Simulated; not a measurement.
# ClH9Si4: levels of theory, part 2 of 2

The task, for ClH9Si4: compare levels of theory; the runs are relaxing the atoms and phonons.

DFT PBE, Gaussian basis def2-SVP, and further levels as typed in the inputs. The steps go on from the part before.

**8. Relaxing the atoms: B3LYP, Gaussian basis def2-TZVP**

It takes the final geometry of step 2.

Contents of input.yaml:

```yaml
crystal:
  periodic: [false, false, false]
  atoms:
    - { symbol: Si, position_ang: [0.10150475, 0.03198853, 0.52958094] }
    - { symbol: Cl, position_ang: [0.49936764, 0.15747949, 2.60593645] }
    - { symbol: Si, position_ang: [1.83400793, -1.24870022, -0.43017324] }
    - { symbol: Si, position_ang: [0.07840245, 2.23791562, -0.30482141] }
    - { symbol: Si, position_ang: [-1.99771567, -1.01614772, 0.28966555] }
    - { symbol: H, position_ang: [1.85574851, -2.62313449, 0.18190204] }
    - { symbol: H, position_ang: [1.60649045, -1.37470502, -1.91446129] }
    - { symbol: H, position_ang: [3.16007154, -0.57876942, -0.19158081] }
    - { symbol: H, position_ang: [-0.99444106, 3.03641778, 0.38480363] }
    - { symbol: H, position_ang: [-0.20063937, 2.21472655, -1.78548633] }
    - { symbol: H, position_ang: [1.41286218, 2.89111799, -0.06665164] }
    - { symbol: H, position_ang: [-3.05995739, -0.20102649, 0.97625239] }
    - { symbol: H, position_ang: [-1.95757141, -2.39162595, 0.89845863] }
    - { symbol: H, position_ang: [-2.33813157, -1.13553765, -1.17342492] }
basis:
  gaussian: { orbitals: def2-TZVP }
hamiltonian:
  xc: b3lyp
relax:
  f_tol: 0.003
  max_steps: 100
```

Run with:

```bash
> dft run input.yaml --threads 4 --pin off --max-ram 10240MiB --backend cpu --events-out ev --progress --plain --runs-dir out
```

Standard output, shortened:

```text
Warning: RAYON_NUM_THREADS=4 ignored (pool sized by the plan → 4); use --threads N
[...]
Functional definition: B3LYP
[...]
1703 factors; their error is unknown
[...]
mean field -44185.18851422 eV, -1623.7757281011 hartree, gradient 4.6e-5 eV, S^2 0.000000; 0 other end points of the search recorded, 0 dependent functions left out
[...]
reference -44185.18889330 eV, -1623.7757420320 hartree; 41, 41 occupied and 198, 198 virtual orbitals, 1703 factors
relax step   1: F+E_penalty+E_count = -44185.18851422 eV  Δ(F+E_penalty+E_count) = +0.000e0 eV  max|allowed force component| = 3.804e-1 eV/Å  Δτ_max = 0.0000 Å  (27 SCF iters, accepted)
[...]
relax step   6: F+E_penalty+E_count = -44185.22959365 eV  Δ(F+E_penalty+E_count) = -1.517e-5 eV  max|allowed force component| = 4.185e-3 eV/Å  Δτ_max = 0.0029 Å  (21 SCF iters, accepted)
[...]
Atom 4 at    -1.993667    -1.014216     0.291121 Å, force     0.000213     0.000058    -0.000188 eV/Å
Atom 5 at     1.855986    -2.604390     0.166069 Å, force     0.000047    -0.000126     0.000147 eV/Å
Atom 6 at     1.593904    -1.361855    -1.888078 Å, force    -0.000066     0.000006    -0.000199 eV/Å
Atom 7 at     3.141008    -0.590278    -0.201887 Å, force     0.000156     0.000045     0.000116 eV/Å
Atom 8 at    -0.979430     3.026604     0.367968 Å, force    -0.000072     0.000101     0.000158 eV/Å
Atom 9 at    -0.197205     2.195822    -1.760391 Å, force    -0.000045    -0.000050    -0.000215 eV/Å
Atom 10 at     1.392170     2.882924    -0.077000 Å, force     0.000140     0.000116     0.000093 eV/Å
Atom 11 at    -3.047461    -0.214782     0.960137 Å, force    -0.000095     0.000064     0.000164 eV/Å
Atom 12 at    -1.960985    -2.372737     0.883163 Å, force    -0.000027    -0.000146     0.000141 eV/Å
Atom 13 at    -2.315830    -1.124871    -1.153732 Å, force    -0.000010     0.000004    -0.000225 eV/Å
Dipole moment:    -0.052417    -0.016584    -0.273833 e Å
```

It took 47 s on 4 threads of Arm Neoverse V2, shared host; peak memory 0.91 GiB.

Step by step:

```
step  energy from step 1 (eV)  largest force component (eV/Å)
   1                   0.0000                          0.3804
   2                  -0.0380                          0.1070
   3                  -0.0402                          0.0389
   4                  -0.0410                          0.0146
   5                  -0.0411                          0.0064
   6                  -0.0411                          0.0042
   7                  -0.0411                          0.0023
```

Step 1 is the start.

Before: Bond lengths: Si1–Cl2 2.118 Å, Si1–Si3 2.359 Å, Si1–Si4 2.359 Å, Si1–Si5 2.359 Å, Si3–H6 1.505 Å, Si3–H7 1.507 Å, Si3–H8 1.505 Å, Si4–H9 1.505 Å, Si4–H10 1.507 Å, Si4–H11 1.505 Å, Si5–H12 1.505 Å, Si5–H13 1.505 Å, Si5–H14 1.507 Å. Angles (14 of 24 angles, heavy atoms first): Cl2–Si1–Si3 107.0°, Cl2–Si1–Si4 107.1°, Cl2–Si1–Si5 107.1°, Si3–Si1–Si4 111.8°, Si3–Si1–Si5 111.8°, Si4–Si1–Si5 111.8°, Si1–Si3–H6 109.9°, Si1–Si3–H7 109.6°, Si1–Si3–H8 109.9°, Si1–Si4–H9 109.9°, Si1–Si4–H10 109.6°, Si1–Si4–H11 110.0°, Si1–Si5–H12 109.9°, Si1–Si5–H13 110.0°.

After: Bond lengths: Si1–Cl2 2.107 Å, Si1–Si3 2.357 Å, Si1–Si4 2.357 Å, Si1–Si5 2.357 Å, Si3–H6 1.482 Å, Si3–H7 1.484 Å, Si3–H8 1.482 Å, Si4–H9 1.482 Å, Si4–H10 1.484 Å, Si4–H11 1.482 Å, Si5–H12 1.482 Å, Si5–H13 1.482 Å, Si5–H14 1.484 Å. Angles (14 of 24 angles, heavy atoms first): Cl2–Si1–Si3 107.2°, Cl2–Si1–Si4 107.2°, Cl2–Si1–Si5 107.2°, Si3–Si1–Si4 111.6°, Si3–Si1–Si5 111.6°, Si4–Si1–Si5 111.6°, Si1–Si3–H6 110.2°, Si1–Si3–H7 109.2°, Si1–Si3–H8 110.2°, Si1–Si4–H9 110.2°, Si1–Si4–H10 109.2°, Si1–Si4–H11 110.2°, Si1–Si5–H12 110.2°, Si1–Si5–H13 110.2°.

**9. Phonons**

It takes the final geometry of step 8.

Contents of input.yaml:

```yaml
crystal:
  periodic: [false, false, false]
  atoms:
    - { symbol: Si, position_ang: [0.10313218, 0.03256853, 0.53843865] }
    - { symbol: Cl, position_ang: [0.49867253, 0.15751852, 2.60372125] }
    - { symbol: Si, position_ang: [1.83101701, -1.2462566, -0.42724163] }
    - { symbol: Si, position_ang: [0.07868695, 2.23394798, -0.30228844] }
    - { symbol: Si, position_ang: [-1.99366704, -1.01421599, 0.29112055] }
    - { symbol: H, position_ang: [1.85598592, -2.60439045, 0.16606863] }
    - { symbol: H, position_ang: [1.59390417, -1.36185479, -1.88807848] }
    - { symbol: H, position_ang: [3.14100757, -0.590278, -0.2018867] }
    - { symbol: H, position_ang: [-0.97942957, 3.02660369, 0.36796836] }
    - { symbol: H, position_ang: [-0.19720488, 2.19582203, -1.76039052] }
    - { symbol: H, position_ang: [1.39216963, 2.88292445, -0.07699982] }
    - { symbol: H, position_ang: [-3.04746061, -0.21478226, 0.96013674] }
    - { symbol: H, position_ang: [-1.96098501, -2.37273711, 0.88316315] }
    - { symbol: H, position_ang: [-2.31582987, -1.12487099, -1.15373174] }
basis:
  gaussian: { orbitals: def2-TZVP }
hamiltonian:
  xc: b3lyp
phonons: {}
```

Run with:

```bash
> dft run input.yaml --threads 4 --pin off --max-ram 10240MiB --backend cpu --events-out ev --progress --plain --runs-dir out
```

Standard output, shortened:

```text
Warning: RAYON_NUM_THREADS=4 ignored (pool sized by the plan → 4); use --threads N
[...]
[... 1 set-up line as earlier in the session ...]
[...]
1703 factors; their error is unknown
[...]
mean field -44185.22959551 eV, -1623.7772378108 hartree, gradient 3.9e-5 eV, S^2 0.000000; 0 other end points of the search recorded, 0 dependent functions left out
[...]
reference -44185.22997286 eV, -1623.7772516780 hartree; 41, 41 occupied and 198, 198 virtual orbitals, 1703 factors
[...]
1703 factors; their error is unknown
mean field -44185.22954249 eV, -1623.7772358623 hartree, gradient 1.2e-6 eV, S^2 0.000000; 0 other end points of the search recorded, 0 dependent functions left out
[...]
reference -44185.22991984 eV, -1623.7772497296 hartree; 41, 41 occupied and 198, 198 virtual orbitals, 1703 factors
[...]
1703 factors; their error is unknown
[...]
reference -44185.22996705 eV, -1623.7772514645 hartree; 41, 41 occupied and 198, 198 virtual orbitals, 1703 factors
[...]
1703 factors; their error is unknown
mean field -44185.22954762 eV, -1623.7772360509 hartree, gradient 1.7e-6 eV, S^2 0.000000; 0 other end points of the search recorded, 0 dependent functions left out
[...]
reference -44185.22992496 eV, -1623.7772499177 hartree; 41, 41 occupied and 198, 198 virtual orbitals, 1703 factors
[...]
1703 factors; their error is unknown
mean field -44185.22954855 eV, -1623.7772360850 hartree, gradient 2.3e-6 eV, S^2 0.000000; 0 other end points of the search recorded, 0 dependent functions left out
[...]
reference -44185.22992591 eV, -1623.7772499527 hartree; 41, 41 occupied and 198, 198 virtual orbitals, 1703 factors
[...]
1703 factors; their error is unknown
[...]
mean field -44185.22958213 eV, -1623.7772373190 hartree, gradient 1.5e-6 eV, S^2 0.000000; 0 other end points of the search recorded, 0 dependent functions left out
[...]
reference -44185.22995947 eV, -1623.7772511860 hartree; 41, 41 occupied and 198, 198 virtual orbitals, 1703 factors
```

**10. The output, continued: b3lypTZVP-v**

The log, continued, shortened:

```text
[...]
1703 factors; their error is unknown
mean field -44185.22958141 eV, -1623.7772372926 hartree, gradient 1.3e-6 eV, S^2 0.000000; 0 other end points of the search recorded, 0 dependent functions left out
[...]
reference -44185.22995877 eV, -1623.7772511601 hartree; 41, 41 occupied and 198, 198 virtual orbitals, 1703 factors
[...]
1703 factors; their error is unknown
mean field -44185.22958957 eV, -1623.7772375922 hartree, gradient 1.7e-6 eV, S^2 0.000000; 0 other end points of the search recorded, 0 dependent functions left out
[...]
reference -44185.22996692 eV, -1623.7772514597 hartree; 41, 41 occupied and 198, 198 virtual orbitals, 1703 factors
[...]
1703 factors; their error is unknown
mean field -44185.22958985 eV, -1623.7772376025 hartree, gradient 1.7e-6 eV, S^2 0.000000; 0 other end points of the search recorded, 0 dependent functions left out
[...]
Atom 7 at     3.141008    -0.590278    -0.201887 Å, force     0.000157     0.000045     0.000116 eV/Å
Atom 8 at    -0.979430     3.026604     0.367968 Å, force    -0.000072     0.000101     0.000157 eV/Å
Atom 9 at    -0.197205     2.195822    -1.760391 Å, force    -0.000044    -0.000051    -0.000215 eV/Å
Atom 10 at     1.392170     2.882924    -0.077000 Å, force     0.000141     0.000116     0.000093 eV/Å
Atom 11 at    -3.047461    -0.214782     0.960137 Å, force    -0.000095     0.000064     0.000164 eV/Å
Atom 12 at    -1.960985    -2.372737     0.883163 Å, force    -0.000027    -0.000146     0.000141 eV/Å
Atom 13 at    -2.315830    -1.124871    -1.153732 Å, force    -0.000009     0.000004    -0.000225 eV/Å
Dipole moment:    -0.052416    -0.016585    -0.273832 e Å
Vibrations: 81.94 82.75 82.86 100.35 100.58 102.75 126.69 126.75 303.10 419.12 419.12 459.51 482.62 517.32 517.34 570.39 570.46 572.50 868.02 868.08 910.20 940.81 946.17 946.23 947.40 947.47 953.03 2210.17 2210.18 2216.02 2224.40 2224.41 2228.00 2229.55 2232.16 2232.17 cm⁻¹, zero-point [...]
```

Wall time 3 min (4 threads of Arm Neoverse V2, shared host); peak memory 0.91 GiB.

**11. Relaxing the atoms: Hartree-Fock, Gaussian basis def2-SVP**

It takes the final geometry of step 2.

Contents of input.yaml:

```yaml
crystal:
  periodic: [false, false, false]
  atoms:
    - { symbol: Si, position_ang: [0.10150475, 0.03198853, 0.52958094] }
    - { symbol: Cl, position_ang: [0.49936764, 0.15747949, 2.60593645] }
    - { symbol: Si, position_ang: [1.83400793, -1.24870022, -0.43017324] }
    - { symbol: Si, position_ang: [0.07840245, 2.23791562, -0.30482141] }
    - { symbol: Si, position_ang: [-1.99771567, -1.01614772, 0.28966555] }
    - { symbol: H, position_ang: [1.85574851, -2.62313449, 0.18190204] }
    - { symbol: H, position_ang: [1.60649045, -1.37470502, -1.91446129] }
    - { symbol: H, position_ang: [3.16007154, -0.57876942, -0.19158081] }
    - { symbol: H, position_ang: [-0.99444106, 3.03641778, 0.38480363] }
    - { symbol: H, position_ang: [-0.20063937, 2.21472655, -1.78548633] }
    - { symbol: H, position_ang: [1.41286218, 2.89111799, -0.06665164] }
    - { symbol: H, position_ang: [-3.05995739, -0.20102649, 0.97625239] }
    - { symbol: H, position_ang: [-1.95757141, -2.39162595, 0.89845863] }
    - { symbol: H, position_ang: [-2.33813157, -1.13553765, -1.17342492] }
basis:
  gaussian: { orbitals: def2-SVP }
hamiltonian:
  xc: hf
relax:
  f_tol: 0.003
  max_steps: 100
output:
  orbitals: {}
```

Run with:

```bash
> dft run input.yaml --threads 4 --pin off --max-ram 10240MiB --backend cpu --events-out ev --progress --plain --runs-dir out
```

Standard output, shortened:

```text
Warning: RAYON_NUM_THREADS=4 ignored (pool sized by the plan → 4); use --threads N
[...]
Functional definition: HF
[...]
1370 factors; integrals over basis functions are off by at most 3.2e-4 eV
[...]
mean field -44082.36050111 eV, -1619.9968683186 hartree, gradient 2.6e-5 eV, S^2 0.000000; 0 other end points of the search recorded, 0 dependent functions left out
[...]
reference -44082.36050111 eV, -1619.9968683186 hartree; 41, 41 occupied and 94, 94 virtual orbitals, 1370 factors
relax step   1: F+E_penalty+E_count = -44082.36050111 eV  Δ(F+E_penalty+E_count) = +0.000e0 eV  max|allowed force component| = 5.676e-1 eV/Å  Δτ_max = 0.0000 Å  (26 SCF iters, accepted)
[...]
relax step   4: F+E_penalty+E_count = -44082.40889786 eV  Δ(F+E_penalty+E_count) = -1.238e-3 eV  max|allowed force component| = 5.030e-2 eV/Å  Δτ_max = 0.0117 Å  (23 SCF iters, accepted)
[...]
Atom 4 at    -2.012182    -1.023603     0.292522 Å, force     0.000663     0.000440    -0.002381 eV/Å
Atom 5 at     1.862664    -2.609857     0.173223 Å, force     0.000585    -0.000560     0.000779 eV/Å
Atom 6 at     1.622093    -1.381014    -1.894512 Å, force     0.000944    -0.000565     0.000203 eV/Å
Atom 7 at     3.149912    -0.592255    -0.195370 Å, force     0.000876    -0.000103     0.000696 eV/Å
Atom 8 at    -0.979676     3.034680     0.375658 Å, force    -0.000058     0.000769     0.000838 eV/Å
Atom 9 at    -0.195954     2.230225    -1.764918 Å, force     0.000109     0.001100     0.000259 eV/Å
Atom 10 at     1.396080     2.890866    -0.070089 Å, force     0.000474     0.000689     0.000731 eV/Å
Atom 11 at    -3.053478    -0.215750     0.969479 Å, force    -0.000571    -0.000034     0.000985 eV/Å
Atom 12 at    -1.965201    -2.377534     0.892401 Å, force    -0.000287    -0.000502     0.000949 eV/Å
Atom 13 at    -2.346495    -1.140492    -1.149120 Å, force    -0.000885    -0.000459     0.000544 eV/Å
Dipole moment:    -0.067622    -0.021386    -0.353217 e Å
```

Wall time 7 s (4 threads of Arm Neoverse V2, shared host); peak memory 0.36 GiB.

Step by step:

| step | energy from step 1 (eV) | largest force component (eV/Å) |
| --- | --- | --- |
| 1 | 0.0000 | 0.5676 |
| 2 | -0.0448 | 0.0942 |
| 3 | -0.0472 | 0.0711 |
| 4 | -0.0484 | 0.0503 |
| 5 | -0.0485 | 0.0024 |

Step 1 is the start.

Before: Bond lengths: Si1–Cl2 2.118 Å, Si1–Si3 2.359 Å, Si1–Si4 2.359 Å, Si1–Si5 2.359 Å, Si3–H6 1.505 Å, Si3–H7 1.507 Å, Si3–H8 1.505 Å, Si4–H9 1.505 Å, Si4–H10 1.507 Å, Si4–H11 1.505 Å, Si5–H12 1.505 Å, Si5–H13 1.505 Å, Si5–H14 1.507 Å. Angles (14 of 24 angles, heavy atoms first): Cl2–Si1–Si3 107.0°, Cl2–Si1–Si4 107.1°, Cl2–Si1–Si5 107.1°, Si3–Si1–Si4 111.8°, Si3–Si1–Si5 111.8°, Si4–Si1–Si5 111.8°, Si1–Si3–H6 109.9°, Si1–Si3–H7 109.6°, Si1–Si3–H8 109.9°, Si1–Si4–H9 109.9°, Si1–Si4–H10 109.6°, Si1–Si4–H11 110.0°, Si1–Si5–H12 109.9°, Si1–Si5–H13 110.0°.

After: Bond lengths: Si1–Cl2 2.116 Å, Si1–Si3 2.371 Å, Si1–Si4 2.371 Å, Si1–Si5 2.371 Å, Si3–H6 1.482 Å, Si3–H7 1.485 Å, Si3–H8 1.482 Å, Si4–H9 1.482 Å, Si4–H10 1.485 Å, Si4–H11 1.482 Å, Si5–H12 1.482 Å, Si5–H13 1.482 Å, Si5–H14 1.485 Å. Angles (14 of 24 angles, heavy atoms first): Cl2–Si1–Si3 106.7°, Cl2–Si1–Si4 106.7°, Cl2–Si1–Si5 106.7°, Si3–Si1–Si4 112.1°, Si3–Si1–Si5 112.1°, Si4–Si1–Si5 112.1°, Si1–Si3–H6 109.9°, Si1–Si3–H7 109.1°, Si1–Si3–H8 109.9°, Si1–Si4–H9 109.9°, Si1–Si4–H10 109.1°, Si1–Si4–H11 109.9°, Si1–Si5–H12 109.9°, Si1–Si5–H13 109.9°.

**12. Phonons**

It takes the final geometry of step 11.

Contents of input.yaml:

```yaml
crystal:
  periodic: [false, false, false]
  atoms:
    - { symbol: Si, position_ang: [0.09912772, 0.03129826, 0.5175011] }
    - { symbol: Cl, position_ang: [0.49636281, 0.15684479, 2.59196769] }
    - { symbol: Si, position_ang: [1.84756667, -1.25776038, -0.43241456] }
    - { symbol: Si, position_ang: [0.07917902, 2.25435154, -0.30632918] }
    - { symbol: Si, position_ang: [-2.01218177, -1.02360311, 0.29252235] }
    - { symbol: H, position_ang: [1.86266398, -2.60985737, 0.17322328] }
    - { symbol: H, position_ang: [1.62209252, -1.38101442, -1.89451173] }
    - { symbol: H, position_ang: [3.1499121, -0.59225499, -0.19536961] }
    - { symbol: H, position_ang: [-0.97967626, 3.0346798, 0.37565825] }
    - { symbol: H, position_ang: [-0.19595449, 2.23022472, -1.76491767] }
    - { symbol: H, position_ang: [1.39608038, 2.89086566, -0.07008947] }
    - { symbol: H, position_ang: [-3.05347777, -0.21575046, 0.96947903] }
    - { symbol: H, position_ang: [-1.96520109, -2.37753353, 0.89240056] }
    - { symbol: H, position_ang: [-2.34649484, -1.14049151, -1.14912005] }
basis:
  gaussian: { orbitals: def2-SVP }
hamiltonian:
  xc: hf
phonons: {}
```

Run with:

```bash
> dft run input.yaml --threads 4 --pin off --max-ram 10240MiB --backend cpu --events-out ev --progress --plain --runs-dir out
```

Standard output, shortened:

```text
Warning: RAYON_NUM_THREADS=4 ignored (pool sized by the plan → 4); use --threads N
[...]
[... 1 set-up line as earlier in the session ...]
[...]
1370 factors; integrals over basis functions are off by at most 3.2e-4 eV
[...]
mean field -44082.40898006 eV, -1619.9986498871 hartree, gradient 7.5e-6 eV, S^2 0.000000; 0 other end points of the search recorded, 0 dependent functions left out
[...]
reference -44082.40898006 eV, -1619.9986498871 hartree; 41, 41 occupied and 94, 94 virtual orbitals, 1370 factors
[...]
1370 factors; integrals over basis functions are off by at most 3.2e-4 eV
[...]
mean field -44082.40891829 eV, -1619.9986476171 hartree, gradient 2.5e-6 eV, S^2 0.000000; 0 other end points of the search recorded, 0 dependent functions left out
[...]
reference -44082.40891829 eV, -1619.9986476171 hartree; 41, 41 occupied and 94, 94 virtual orbitals, 1370 factors
[...]
1370 factors; integrals over basis functions are off by at most 3.2e-4 eV
mean field -44082.40892665 eV, -1619.9986479243 hartree, gradient 2.8e-6 eV, S^2 0.000000; 0 other end points of the search recorded, 0 dependent functions left out
[...]
reference -44082.40892665 eV, -1619.9986479243 hartree; 41, 41 occupied and 94, 94 virtual orbitals, 1370 factors
[...]
1370 factors; integrals over basis functions are off by at most 3.2e-4 eV
mean field -44082.40892975 eV, -1619.9986480384 hartree, gradient 9.6e-6 eV, S^2 0.000000; 0 other end points of the search recorded, 0 dependent functions left out
[...]
reference -44082.40892975 eV, -1619.9986480384 hartree; 41, 41 occupied and 94, 94 virtual orbitals, 1370 factors
[...]
1370 factors; integrals over basis functions are off by at most 3.2e-4 eV
mean field -44082.40896616 eV, -1619.9986493762 hartree, gradient 5.4e-6 eV, S^2 0.000000; 0 other end points of the search recorded, 0 dependent functions left out
[...]
reference -44082.40896616 eV, -1619.9986493762 hartree; 41, 41 occupied and 94, 94 virtual orbitals, 1370 factors
```

**13. More of the same log: hfSVP-v**

The log, continued, shortened:

```text
[...]
1370 factors; integrals over basis functions are off by at most 3.2e-4 eV
mean field -44082.40896228 eV, -1619.9986492338 hartree, gradient 6.2e-6 eV, S^2 0.000000; 0 other end points of the search recorded, 0 dependent functions left out
[...]
reference -44082.40896228 eV, -1619.9986492338 hartree; 41, 41 occupied and 94, 94 virtual orbitals, 1370 factors
[...]
1370 factors; integrals over basis functions are off by at most 3.2e-4 eV
mean field -44082.40897599 eV, -1619.9986497376 hartree, gradient 7.2e-6 eV, S^2 0.000000; 0 other end points of the search recorded, 0 dependent functions left out
[...]
reference -44082.40897599 eV, -1619.9986497376 hartree; 41, 41 occupied and 94, 94 virtual orbitals, 1370 factors
[...]
1370 factors; integrals over basis functions are off by at most 3.2e-4 eV
[...]
Atom 7 at     3.149912    -0.592255    -0.195370 Å, force     0.000876    -0.000103     0.000696 eV/Å
Atom 8 at    -0.979676     3.034680     0.375658 Å, force    -0.000058     0.000769     0.000838 eV/Å
Atom 9 at    -0.195954     2.230225    -1.764918 Å, force     0.000109     0.001100     0.000259 eV/Å
Atom 10 at     1.396080     2.890866    -0.070089 Å, force     0.000474     0.000689     0.000731 eV/Å
Atom 11 at    -3.053478    -0.215750     0.969479 Å, force    -0.000571    -0.000034     0.000985 eV/Å
Atom 12 at    -1.965201    -2.377534     0.892401 Å, force    -0.000286    -0.000502     0.000949 eV/Å
Atom 13 at    -2.346495    -1.140492    -1.149120 Å, force    -0.000885    -0.000459     0.000544 eV/Å
Dipole moment:    -0.067622    -0.021386    -0.353217 e Å
Vibrations: 88.80 88.80 97.35 106.76 109.17 109.17 131.72 131.73 324.88 456.55 456.56 504.53 516.16 564.42 564.42 618.64 618.65 623.45 951.60 951.60 996.94 1013.09 1017.30 1017.30 1020.37 1020.37 1022.60 2315.45 2315.46 2321.74 2331.56 2333.19 2333.19 2335.74 2335.74 2339.29 cm⁻¹, [...]
```

Wall time 39 s (4 threads of Arm Neoverse V2, shared host); peak memory 0.35 GiB.

**14. The runs side by side**

This closing draws on all 2 parts.

| step | level | energy above the lowest (eV) | charge | 2S+1 typed | ⟨S²⟩ | dipole (D) | time |
| --- | --- | --- | --- | --- | --- | --- | --- |
| 2 | PBE, Gaussian basis def2-SVP | 0.000 | 0 | 1 | 0.00 | 1.26 | 16 s |
| 3 | PBE, Gaussian basis def2-SVP | 0.000 | 0 | 1 | 0.00 | 1.26 | 48 s |
| 5 | PBE, Gaussian basis def2-TZVP | 0.000 | 0 | 1 | 0.00 | 1.19 | 32 s |
| 6 | PBE, Gaussian basis def2-TZVP | 0.000 | 0 | 1 | 0.00 | 1.19 | 96 s |
| 8 | B3LYP, Gaussian basis def2-TZVP | 0.000 | 0 | 1 | 0.00 | 1.34 | 47 s |
| 9 | B3LYP, Gaussian basis def2-TZVP | 0.000 | 0 | 1 | 0.00 | 1.34 | 3 min |
| 11 | Hartree-Fock, Gaussian basis def2-SVP | 0.000 | 0 | 1 | 0.00 | 1.73 | 7 s |
| 12 | Hartree-Fock, Gaussian basis def2-SVP | 0.000 | 0 | 1 | 0.00 | 1.73 | 39 s |

Energies compare only among runs of one formula, size, charge, level and basis; each such set counts from its lowest member.

**Reading.** The rows set the runs side by side; convergence of the settings was not tested in this session.
